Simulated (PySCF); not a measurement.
**cyclopropylboronic acid (C3H7BO2): NMR shifts at several levels of theory**

Aim: compute the NMR shifts of cyclopropylboronic acid (C3H7BO2) (`OB(O)C1CC1`) at several levels, and see how far they spread and what each costs.

Programs: PySCF 2.14.0, with density-fitted response routines of our own. Each step states its level of theory. These are calculated values for one molecule in the gas phase, unless marked as measured. Atoms count from 0, in the outputs and in this text.

## 1. The starting structure

13 atoms, charge 0, multiplicity 1; geometry from: GFN2-xTB. The atoms were then displaced at random by about 0.01 Å, so the start is not that level's minimum.

Bonds of the start (Å): O0–B1 1.37, B1–O2 1.35, B1–C3 1.54, C3–C4 1.55, C4–C5 1.49, C5–C3 1.53, O0–H6 0.97, O2–H7 0.99, C3–H8 1.10, C4–H9 1.06, C4–H10 1.09, C5–H11 1.08, C5–H12 1.07.

## 2. Geometry optimisation at PBE0-D3(BJ)/def2-SVP

The job: settings as JSON, then the geometry in Å.

```
{"job": {"xc": "PBE0", "basis": "def2-SVP", "d3": "d3bj", "grid": 1, "shake": 0.01, "kind": "geom"}, "charge": 0, "multiplicity": 1}
O      2.266130     0.939960    -0.318460
B      1.152710     0.136640    -0.390980
O      1.246900    -0.980420    -1.144950
C     -0.160410     0.441060     0.356690
C     -1.515810     0.050790    -0.283520
C     -1.029110    -0.693760     0.906980
H      2.160160     1.750510     0.210000
H      2.138320    -1.072700    -1.559470
H     -0.228520     1.353600     0.973860
H     -1.475700    -0.431990    -1.224280
H     -2.355120     0.730490    -0.142960
H     -1.510800    -0.552800     1.866540
H     -0.682960    -1.688270     0.740230
```

On the command line:

```console
> OMP_NUM_THREADS=1 python probes_run.py task.json out
```

The driver reads the jobs from task.json and runs them one after another.

Log:

```text
step   0  E = -293.37521521  max force = 0.031157
step   1  E = -293.37742491  max force = 0.007239
step   2  E = -293.37865236  max force = 0.001818
step   3  E = -293.37885329  max force = 0.001399
step   4  E = -293.37885995  max force = 0.000814
step   5  E = -293.37887516  max force = 0.000268
step   6  E = -293.37888354  max force = 0.000293
optimisation converged
```

It took 33 s on 1 thread of Arm Neoverse V1, shared host; peak memory 0.51 GiB.

Relaxation path:

| step | energy from step 0 (eV) | largest force component (eV/Å) |
| --- | --- | --- |
| 0 | 0.0000 | 1.6022 |
| 1 | -0.0601 | 0.3722 |
| 2 | -0.0935 | 0.0935 |
| 3 | -0.0990 | 0.0719 |
| 4 | -0.0992 | 0.0419 |
| 5 | -0.0996 | 0.0138 |
| 6 | -0.0998 | 0.0151 |

Close pairs (by a distance rule), those that changed most:

| bond | before (Å) | after (Å) | change (Å) |
| --- | --- | --- | --- |
| C4–H9 | 1.058 | 1.093 | +0.035 |
| C3–C4 | 1.549 | 1.517 | -0.032 |
| C5–H12 | 1.066 | 1.093 | +0.027 |
| O2–H7 | 0.987 | 0.963 | -0.024 |
| B1–C3 | 1.541 | 1.560 | +0.019 |
| C3–C5 | 1.531 | 1.516 | -0.016 |
| O0–H6 | 0.973 | 0.961 | -0.013 |
| B1–O2 | 1.351 | 1.362 | +0.011 |

The next job starts from the end point, and lists it.

| at the end point | value |
| --- | --- |
| rotational constants (GHz, main isotopes) | 6.847, 2.497, 2.133 |
| dipole moment (D) | 1.37 |

## 3. Shielding tensors: PBE0/pcSseg-1

The job: settings as JSON, then the geometry in Å.

```
{"job": {"kind": "nmr", "xc": "PBE0", "basis": "pcSseg-1", "pop": false}, "charge": 0, "multiplicity": 1}
O      2.132183     1.112737    -0.548212
B      1.098203     0.218497    -0.483186
O      1.185748    -0.908529    -1.243516
C     -0.166707     0.428858     0.405717
C     -1.512617    -0.024050    -0.127580
C     -0.873530    -0.784277     0.976234
H      1.996029     1.877799     0.016601
H      2.001330    -0.923762    -1.755586
H     -0.199447     1.322977     1.039479
H     -1.529066    -0.477081    -1.122551
H     -2.381811     0.597658     0.104178
H     -1.296522    -0.695950     1.980613
H     -0.446374    -1.763695     0.745086
```

With the program's defaults for keys left out, this is: GIAO PBE0/pcSseg-1 NMR shielding, non-relativistic, gas phase.

Log:

```text
coarse grid: 10856 points
cycle   1  E = -293.3642101899  dE =  8.636e-01  |g| = 8.591e-01  |ddm| = 3.054e+00
cycle   2  E = -293.2589031046  dE =  1.053e-01  |g| = 1.168e+00  |ddm| = 1.262e+00
cycle   3  E = -293.5007147366  dE = -2.418e-01  |g| = 6.979e-02  |ddm| = 7.535e-01
cycle   4  E = -293.5015311102  dE = -8.164e-04  |g| = 3.456e-02  |ddm| = 7.436e-02
cycle   5  E = -293.5018075413  dE = -2.764e-04  |g| = 5.319e-03  |ddm| = 2.924e-02
cycle   6  E = -293.5018131134  dE = -5.572e-06  |g| = 1.637e-03  |ddm| = 4.788e-03
final grid: 104856 points
cycle   7  E = -293.5545895599  dE = -3.656e-05  |g| = 9.064e-03  |ddm| = 2.534e-02
cycle   8  E = -293.5545748494  dE =  1.471e-05  |g| = 1.251e-02  |ddm| = 1.479e-02
cycle   9  E = -293.5546078129  dE = -3.296e-05  |g| = 6.474e-04  |ddm| = 8.214e-03
cycle  10  E = -293.5546078852  dE = -7.232e-08  |g| = 2.431e-04  |ddm| = 5.386e-04
cycle  11  E = -293.5546078969  dE = -1.172e-08  |g| = 3.523e-05  |ddm| = 1.988e-04
cycle  12  E = -293.5546078971  dE = -1.862e-10  |g| = 1.895e-05  |ddm| = 3.712e-05
converged SCF energy = -293.5546078971

GIAO shielding tensors (ppm)
atom      isotropic    diamagn.    paramagn.     s11        s22        s33       span
  0 O      202.158     387.277    -185.119     80.119    257.166    269.189    189.070
  1 B       68.970     193.301    -124.332     42.637     71.639     92.632     49.995
  2 O      230.657     387.594    -156.936    132.954    272.801    286.217    153.263
  3 C      187.968     256.486     -68.518    154.390    172.746    236.768     82.378
  4 C      177.638     251.401     -73.763    150.832    171.778    210.303     59.471
  5 C      177.934     251.444     -73.510    151.337    171.873    210.592     59.255
  6 H       27.361      32.110      -4.749     21.608     25.061     35.413     13.804
  7 H       28.026      29.641      -1.616     21.768     23.526     38.783     17.016
  8 H       32.075      33.438      -1.363     24.959     29.262     42.006     17.047
  9 H       30.620      30.869      -0.249     24.419     28.315     39.125     14.705
 10 H       30.710      30.313       0.397     24.928     26.346     40.856     15.928
 11 H       30.716      30.289       0.427     24.920     26.361     40.867     15.947
 12 H       30.567      30.846      -0.279     24.304     28.298     39.099     14.795
```

It took 9.4 s on 1 thread of Arm Neoverse V1, shared host; peak memory 0.72 GiB.

The references, computed at this level on geometries of the same kind, shield at (ppm): 1H TMS 31.27, 13C TMS 184.4, 17O H2O 334.6, 11B BF3·OEt2 100.7. Their shielding less the atom's gives the shift. The references are single molecules in the gas phase, so shifts against H2O, NH3, PH3, H3PO4 or CFCl3 are not on the usual liquid scales and can be off by tens of ppm. Atoms listed in one row are averaged.

| atoms | environment | σ (ppm) | δ (ppm) | δ scaled to CDCl3 |
| --- | --- | --- | --- | --- |
| C4, C5 | three-membered-ring carbon | 177.8 | 6.6 | 5.9 |
| C3 | three-membered-ring carbon | 188.0 | -3.6 | -4.0 |
| H6, H7 | hydrogen on an oxygen bonded to B | 27.69 | 3.57 | – |
| H9, H12 | hydrogen on a three-membered-ring carbon | 30.59 | 0.67 | 0.85 |
| H10, H11 | hydrogen on a three-membered-ring carbon | 30.71 | 0.55 | 0.74 |
| H8 | hydrogen on a three-membered-ring carbon | 32.08 | -0.81 | -0.55 |
| O0, O2 | oxygen bonded to B, H | 216.4 | 118.2 | – |
| B1 | boron bonded to C, 2 O | 69.0 | 31.8 | – |

The scaled column applies a straight-line fit of computed shieldings to shifts measured in CDCl3 (root-mean-square error 0.21 ppm for H, 2.0 ppm for C).

Ring of atoms C3, C4, C5: NICS(0) -45.1, NICS(1) -8.7, NICS(1)zz -25.4 ppm (means of both faces).

In rings of three or four atoms NICS is ruled by the nearby σ bonds, so it says little on aromaticity.

## 4. Shielding tensors: mPW1PW91/pcSseg-1

The job, as its differences from that of step 3:

```diff
@@ -1,2 +1,2 @@
-{"job": {"kind": "nmr", "xc": "PBE0", "basis": "pcSseg-1", "pop": false}, "charge": 0, "multiplicity": 1}
+{"job": {"kind": "nmr", "xc": "mPW1PW91", "basis": "pcSseg-1", "pop": false}, "charge": 0, "multiplicity": 1}
 O      2.132183     1.112737    -0.548212
```

Method: GIAO mPW1PW91/pcSseg-1 NMR shielding, non-relativistic, gas phase.

Log:

```text
coarse grid: 10856 points
cycle   1  E = -293.6216288910  dE =  8.672e-01  |g| = 8.804e-01  |ddm| = 3.055e+00
cycle   2  E = -293.5100457156  dE =  1.116e-01  |g| = 1.197e+00  |ddm| = 1.283e+00
cycle   3  E = -293.7639915706  dE = -2.539e-01  |g| = 7.152e-02  |ddm| = 7.696e-01
cycle   4  E = -293.7648531308  dE = -8.616e-04  |g| = 3.535e-02  |ddm| = 7.629e-02
cycle   5  E = -293.7651434759  dE = -2.903e-04  |g| = 5.293e-03  |ddm| = 2.976e-02
cycle   6  E = -293.7651489725  dE = -5.497e-06  |g| = 1.644e-03  |ddm| = 4.798e-03
final grid: 104856 points
cycle   7  E = -293.8196352242  dE = -4.175e-05  |g| = 6.189e-03  |ddm| = 2.408e-02
cycle   8  E = -293.8196289019  dE =  6.322e-06  |g| = 8.364e-03  |ddm| = 1.042e-02
cycle   9  E = -293.8196441690  dE = -1.527e-05  |g| = 5.107e-04  |ddm| = 5.618e-03
cycle  10  E = -293.8196442070  dE = -3.792e-08  |g| = 2.504e-04  |ddm| = 4.385e-04
cycle  11  E = -293.8196442188  dE = -1.184e-08  |g| = 3.906e-05  |ddm| = 1.862e-04
cycle  12  E = -293.8196442190  dE = -2.073e-10  |g| = 2.152e-05  |ddm| = 3.668e-05
converged SCF energy = -293.8196442190

GIAO shielding tensors (ppm)
atom      isotropic    diamagn.    paramagn.     s11        s22        s33       span
  0 O      202.105     387.383    -185.279     81.033    256.697    268.585    187.552
  1 B       68.977     193.307    -124.330     42.651     71.841     92.439     49.787
  2 O      230.268     387.766    -157.498    133.132    272.275    285.396    152.264
  3 C      187.061     256.647     -69.586    153.355    171.872    235.956     82.601
  4 C      176.617     251.392     -74.776    149.750    170.752    209.347     59.597
  5 C      176.907     251.434     -74.527    150.248    170.841    209.632     59.384
  6 H       27.420      32.118      -4.698     21.659     25.122     35.479     13.820
  7 H       28.081      29.663      -1.582     21.823     23.595     38.825     17.002
  8 H       32.128      33.515      -1.386     25.038     29.353     41.993     16.955
  9 H       30.662      30.919      -0.257     24.492     28.394     39.100     14.608
 10 H       30.759      30.350       0.410     25.011     26.434     40.834     15.823
 11 H       30.766      30.325       0.441     25.002     26.449     40.845     15.842
 12 H       30.609      30.894      -0.285     24.377     28.376     39.074     14.697
```

Wall time 9.5 s (1 thread of Arm Neoverse V1, shared host); peak memory 0.72 GiB.

This run: δ C4 6.8, C3 -3.5, O0 117.1, B1 31.8, H6 3.57, H9 0.68 ppm (means over like atoms).

## 5. NMR shieldings: WP04/pcSseg-1

The job, as its differences from that of step 4:

```diff
@@ -1,2 +1,2 @@
-{"job": {"kind": "nmr", "xc": "mPW1PW91", "basis": "pcSseg-1", "pop": false}, "charge": 0, "multiplicity": 1}
+{"job": {"kind": "nmr", "xc": "WP04", "basis": "pcSseg-1", "pop": false}, "charge": 0, "multiplicity": 1}
 O      2.132183     1.112737    -0.548212
```

Level: GIAO WP04/pcSseg-1 NMR shielding, non-relativistic, gas phase.

Log:

```text
coarse grid: 10856 points
cycle   1  E = -300.1699272628  dE =  8.491e-01  |g| = 1.341e+00  |ddm| = 3.149e+00
cycle   2  E = -299.7308387103  dE =  4.391e-01  |g| = 2.012e+00  |ddm| = 2.017e+00
cycle   3  E = -300.4829240534  dE = -7.521e-01  |g| = 1.549e-01  |ddm| = 1.366e+00
cycle   4  E = -300.4866333267  dE = -3.709e-03  |g| = 8.056e-02  |ddm| = 1.543e-01
cycle   5  E = -300.4881803235  dE = -1.547e-03  |g| = 1.099e-02  |ddm| = 6.478e-02
cycle   6  E = -300.4882030205  dE = -2.270e-05  |g| = 4.058e-03  |ddm| = 9.602e-03
cycle   7  E = -300.4882058389  dE = -2.818e-06  |g| = 1.518e-03  |ddm| = 3.225e-03
final grid: 104856 points
cycle   8  E = -300.5643472649  dE = -7.524e-05  |g| = 8.490e-03  |ddm| = 3.044e-02
cycle   9  E = -300.5643291110  dE =  1.815e-05  |g| = 1.224e-02  |ddm| = 1.580e-02
cycle  10  E = -300.5643653925  dE = -3.628e-05  |g| = 1.092e-03  |ddm| = 9.184e-03
cycle  11  E = -300.5643655714  dE = -1.789e-07  |g| = 4.094e-04  |ddm| = 8.111e-04
cycle  12  E = -300.5643655996  dE = -2.823e-08  |g| = 7.662e-05  |ddm| = 2.587e-04
cycle  13  E = -300.5643656005  dE = -8.625e-10  |g| = 3.625e-05  |ddm| = 6.543e-05
cycle  14  E = -300.5643656007  dE = -2.174e-10  |g| = 5.149e-06  |ddm| = 2.054e-05
converged SCF energy = -300.5643656007

GIAO shielding tensors (ppm)
atom      isotropic    diamagn.    paramagn.     s11        s22        s33       span
  0 O      201.829     389.099    -187.270     92.779    250.959    261.748    168.970
  1 B       63.294     194.553    -131.259     36.997     67.257     85.629     48.632
  2 O      226.331     391.161    -164.830    134.673    268.242    276.079    141.407
  3 C      174.360     257.509     -83.150    139.189    159.292    224.598     85.410
  4 C      163.546     252.971     -89.425    135.569    158.035    197.035     61.466
  5 C      163.808     253.006     -89.198    136.047    158.086    197.289     61.242
  6 H       27.732      32.337      -4.605     21.943     25.528     35.724     13.781
  7 H       28.326      29.922      -1.596     22.069     24.106     38.802     16.733
  8 H       32.323      34.009      -1.686     25.627     30.012     41.331     15.704
  9 H       30.853      31.691      -0.837     25.047     28.981     38.531     13.484
 10 H       31.014      30.437       0.577     25.651     27.184     40.207     14.556
 11 H       31.019      30.402       0.617     25.644     27.198     40.216     14.572
 12 H       30.801      31.655      -0.854     24.936     28.964     38.503     13.567
```

It took 10 s on 1 thread of Arm Neoverse V1, shared host; peak memory 0.72 GiB.

This run: δ C4 8.8, C3 -1.9, O0 103.5, B1 32.4, H6 3.54, H9 0.74 ppm (means over like atoms).

## 6. NMR shieldings: B97-2/pcSseg-1

The job, as its differences from that of step 5:

```diff
@@ -1,2 +1,2 @@
-{"job": {"kind": "nmr", "xc": "WP04", "basis": "pcSseg-1", "pop": false}, "charge": 0, "multiplicity": 1}
+{"job": {"kind": "nmr", "xc": "B97-2", "basis": "pcSseg-1", "pop": false}, "charge": 0, "multiplicity": 1}
 O      2.132183     1.112737    -0.548212
```

Level: GIAO B97-2/pcSseg-1 NMR shielding, non-relativistic, gas phase.

Log:

```text
coarse grid: 10856 points
cycle   1  E = -293.5871668065  dE =  8.403e-01  |g| = 8.997e-01  |ddm| = 3.066e+00
cycle   2  E = -293.4539573948  dE =  1.332e-01  |g| = 1.251e+00  |ddm| = 1.355e+00
cycle   3  E = -293.7370089597  dE = -2.831e-01  |g| = 7.452e-02  |ddm| = 8.287e-01
cycle   4  E = -293.7379639276  dE = -9.550e-04  |g| = 3.712e-02  |ddm| = 8.104e-02
cycle   5  E = -293.7382859183  dE = -3.220e-04  |g| = 5.492e-03  |ddm| = 3.159e-02
cycle   6  E = -293.7382917417  dE = -5.823e-06  |g| = 1.773e-03  |ddm| = 4.897e-03
final grid: 104856 points
cycle   7  E = -293.7890237933  dE = -6.039e-05  |g| = 4.403e-03  |ddm| = 2.790e-02
cycle   8  E = -293.7890197371  dE =  4.056e-06  |g| = 6.576e-03  |ddm| = 6.580e-03
cycle   9  E = -293.7890274929  dE = -7.756e-06  |g| = 2.463e-04  |ddm| = 3.642e-03
cycle  10  E = -293.7890274907  dE =  2.120e-09  |g| = 2.712e-04  |ddm| = 3.322e-04
cycle  11  E = -293.7890275050  dE = -1.424e-08  |g| = 3.365e-05  |ddm| = 1.901e-04
cycle  12  E = -293.7890275051  dE = -1.751e-10  |g| = 1.200e-05  |ddm| = 2.867e-05
converged SCF energy = -293.7890275051

GIAO shielding tensors (ppm)
atom      isotropic    diamagn.    paramagn.     s11        s22        s33       span
  0 O      205.196     387.369    -182.173     88.620    256.775    270.192    181.571
  1 B       70.941     193.616    -122.675     45.909     74.128     92.784     46.875
  2 O      232.977     387.915    -154.937    139.518    274.229    285.184    145.665
  3 C      187.409     256.368     -68.959    154.467    171.736    236.026     81.559
  4 C      176.757     251.438     -74.680    150.281    170.556    209.436     59.155
  5 C      177.043     251.481     -74.438    150.766    170.646    209.718     58.953
  6 H       27.564      32.231      -4.667     21.800     25.251     35.640     13.839
  7 H       28.224      29.793      -1.569     21.972     23.734     38.965     16.993
  8 H       32.207      33.560      -1.353     25.146     29.458     42.019     16.873
  9 H       30.731      31.054      -0.324     24.580     28.514     39.098     14.518
 10 H       30.825      30.380       0.445     25.102     26.562     40.811     15.710
 11 H       30.832      30.355       0.477     25.095     26.578     40.823     15.728
 12 H       30.679      31.030      -0.351     24.466     28.498     39.072     14.606
```

It took 9.5 s on 1 thread of Arm Neoverse V1, shared host; peak memory 0.72 GiB.

This run: δ C4 6.8, C3 -3.7, O0 112.5, B1 30.9, H6 3.48, H9 0.67 ppm (means over like atoms).

## 7. Shielding tensors: BHandHLYP/pcSseg-1

The job, as its differences from that of step 6:

```diff
@@ -1,2 +1,2 @@
-{"job": {"kind": "nmr", "xc": "B97-2", "basis": "pcSseg-1", "pop": false}, "charge": 0, "multiplicity": 1}
+{"job": {"kind": "nmr", "xc": "BHandHLYP", "basis": "pcSseg-1", "pop": false}, "charge": 0, "multiplicity": 1}
 O      2.132183     1.112737    -0.548212
```

With the program's defaults for keys left out, this is: GIAO BHandHLYP/pcSseg-1 NMR shielding, non-relativistic, gas phase.

Log:

```text
coarse grid: 10856 points
cycle   1  E = -293.5680569684  dE =  1.016e+00  |g| = 7.896e-01  |ddm| = 3.003e+00
cycle   2  E = -293.5712985671  dE = -3.242e-03  |g| = 8.260e-01  |ddm| = 9.203e-01
cycle   3  E = -293.6853901917  dE = -1.141e-01  |g| = 4.686e-02  |ddm| = 4.814e-01
cycle   4  E = -293.6857689270  dE = -3.787e-04  |g| = 2.355e-02  |ddm| = 4.972e-02
cycle   5  E = -293.6858978159  dE = -1.289e-04  |g| = 4.716e-03  |ddm| = 2.095e-02
cycle   6  E = -293.6859031875  dE = -5.372e-06  |g| = 6.341e-04  |ddm| = 4.291e-03
final grid: 104856 points
cycle   7  E = -293.7275137535  dE = -2.025e-05  |g| = 3.342e-03  |ddm| = 1.191e-02
cycle   8  E = -293.7275143621  dE = -6.086e-07  |g| = 3.060e-03  |ddm| = 4.717e-03
cycle   9  E = -293.7275165188  dE = -2.157e-06  |g| = 1.325e-04  |ddm| = 2.137e-03
cycle  10  E = -293.7275165244  dE = -5.594e-09  |g| = 7.643e-05  |ddm| = 2.524e-04
cycle  11  E = -293.7275165255  dE = -1.097e-09  |g| = 2.610e-05  |ddm| = 6.359e-05
cycle  12  E = -293.7275165256  dE = -1.337e-10  |g| = 5.360e-06  |ddm| = 1.995e-05
converged SCF energy = -293.7275165256

GIAO shielding tensors (ppm)
atom      isotropic    diamagn.    paramagn.     s11        s22        s33       span
  0 O      211.104     387.942    -176.839     96.025    260.840    276.446    180.420
  1 B       71.029     192.377    -121.348     43.826     75.347     93.915     50.089
  2 O      237.538     388.583    -151.045    143.096    281.502    288.015    144.919
  3 C      189.588     256.158     -66.570    155.359    172.934    240.471     85.112
  4 C      179.140     250.734     -71.594    151.839    172.128    213.452     61.613
  5 C      179.372     250.788     -71.416    152.242    172.207    213.668     61.426
  6 H       27.565      32.096      -4.531     21.385     25.143     36.168     14.784
  7 H       28.156      29.676      -1.520     21.413     23.605     39.451     18.038
  8 H       32.373      33.535      -1.162     25.117     29.487     42.515     17.398
  9 H       30.812      30.949      -0.136     24.529     28.392     39.516     14.988
 10 H       30.928      30.362       0.566     25.078     26.439     41.266     16.188
 11 H       30.932      30.339       0.593     25.071     26.451     41.275     16.204
 12 H       30.757      30.924      -0.167     24.413     28.376     39.483     15.070
```

Wall time 9.5 s (1 thread of Arm Neoverse V1, shared host); peak memory 0.72 GiB.

This run: δ C4 4.7, C3 -5.6, O0 110.5, B1 33.6, H6 3.58, H9 0.66 ppm (means over like atoms).

## 8. Nuclear shieldings: CAM-B3LYP/pcSseg-1

The job, as its differences from that of step 7:

```diff
@@ -1,2 +1,2 @@
-{"job": {"kind": "nmr", "xc": "BHandHLYP", "basis": "pcSseg-1", "pop": false}, "charge": 0, "multiplicity": 1}
+{"job": {"kind": "nmr", "xc": "CAM-B3LYP", "basis": "pcSseg-1", "pop": false}, "charge": 0, "multiplicity": 1}
 O      2.132183     1.112737    -0.548212
```

Method: GIAO CAM-B3LYP/pcSseg-1 NMR shielding, non-relativistic, gas phase.

Log:

```text
coarse grid: 10856 points
cycle   1  E = -293.5580272318  dE =  1.015e+00  |g| = 8.742e-01  |ddm| = 3.009e+00
cycle   2  E = -293.5218666489  dE =  3.616e-02  |g| = 1.033e+00  |ddm| = 1.064e+00
cycle   3  E = -293.6969437500  dE = -1.751e-01  |g| = 5.262e-02  |ddm| = 5.783e-01
cycle   4  E = -293.6974160910  dE = -4.723e-04  |g| = 2.818e-02  |ddm| = 5.573e-02
cycle   5  E = -293.6975996814  dE = -1.836e-04  |g| = 5.327e-03  |ddm| = 2.382e-02
cycle   6  E = -293.6976066191  dE = -6.938e-06  |g| = 8.188e-04  |ddm| = 5.046e-03
final grid: 104856 points
cycle   7  E = -293.7623014830  dE = -3.518e-05  |g| = 4.054e-03  |ddm| = 1.346e-02
cycle   8  E = -293.7623020229  dE = -5.399e-07  |g| = 3.932e-03  |ddm| = 5.607e-03
cycle   9  E = -293.7623054793  dE = -3.456e-06  |g| = 1.637e-04  |ddm| = 2.586e-03
cycle  10  E = -293.7623054854  dE = -6.060e-09  |g| = 1.283e-04  |ddm| = 2.947e-04
cycle  11  E = -293.7623054883  dE = -2.913e-09  |g| = 3.057e-05  |ddm| = 9.097e-05
cycle  12  E = -293.7623054885  dE = -2.063e-10  |g| = 5.467e-06  |ddm| = 2.985e-05
converged SCF energy = -293.7623054885

GIAO shielding tensors (ppm)
atom      isotropic    diamagn.    paramagn.     s11        s22        s33       span
  0 O      205.849     388.040    -182.191     85.528    257.831    274.189    188.661
  1 B       66.284     193.144    -126.860     38.833     68.819     91.198     52.365
  2 O      232.771     388.044    -155.273    135.861    276.878    285.573    149.712
  3 C      186.609     256.131     -69.522    152.553    170.539    236.734     84.180
  4 C      176.564     250.703     -74.139    149.208    170.423    210.062     60.854
  5 C      176.827     250.756     -73.929    149.663    170.531    210.287     60.624
  6 H       27.401      32.274      -4.873     21.600     25.098     35.504     13.904
  7 H       28.017      29.668      -1.650     21.748     23.535     38.769     17.020
  8 H       32.171      33.471      -1.300     25.091     29.409     42.013     16.921
  9 H       30.681      30.970      -0.289     24.526     28.385     39.132     14.605
 10 H       30.780      30.234       0.546     25.042     26.426     40.873     15.831
 11 H       30.786      30.210       0.576     25.034     26.441     40.882     15.848
 12 H       30.626      30.945      -0.319     24.410     28.367     39.100     14.690
```

It took 13 s on 1 thread of Arm Neoverse V1, shared host; peak memory 0.72 GiB.

This run: δ C4 5.8, C3 -4.2, O0 119.2, B1 33.1, H6 3.62, H9 0.67 ppm (means over like atoms).

[end of part 1 of 2]
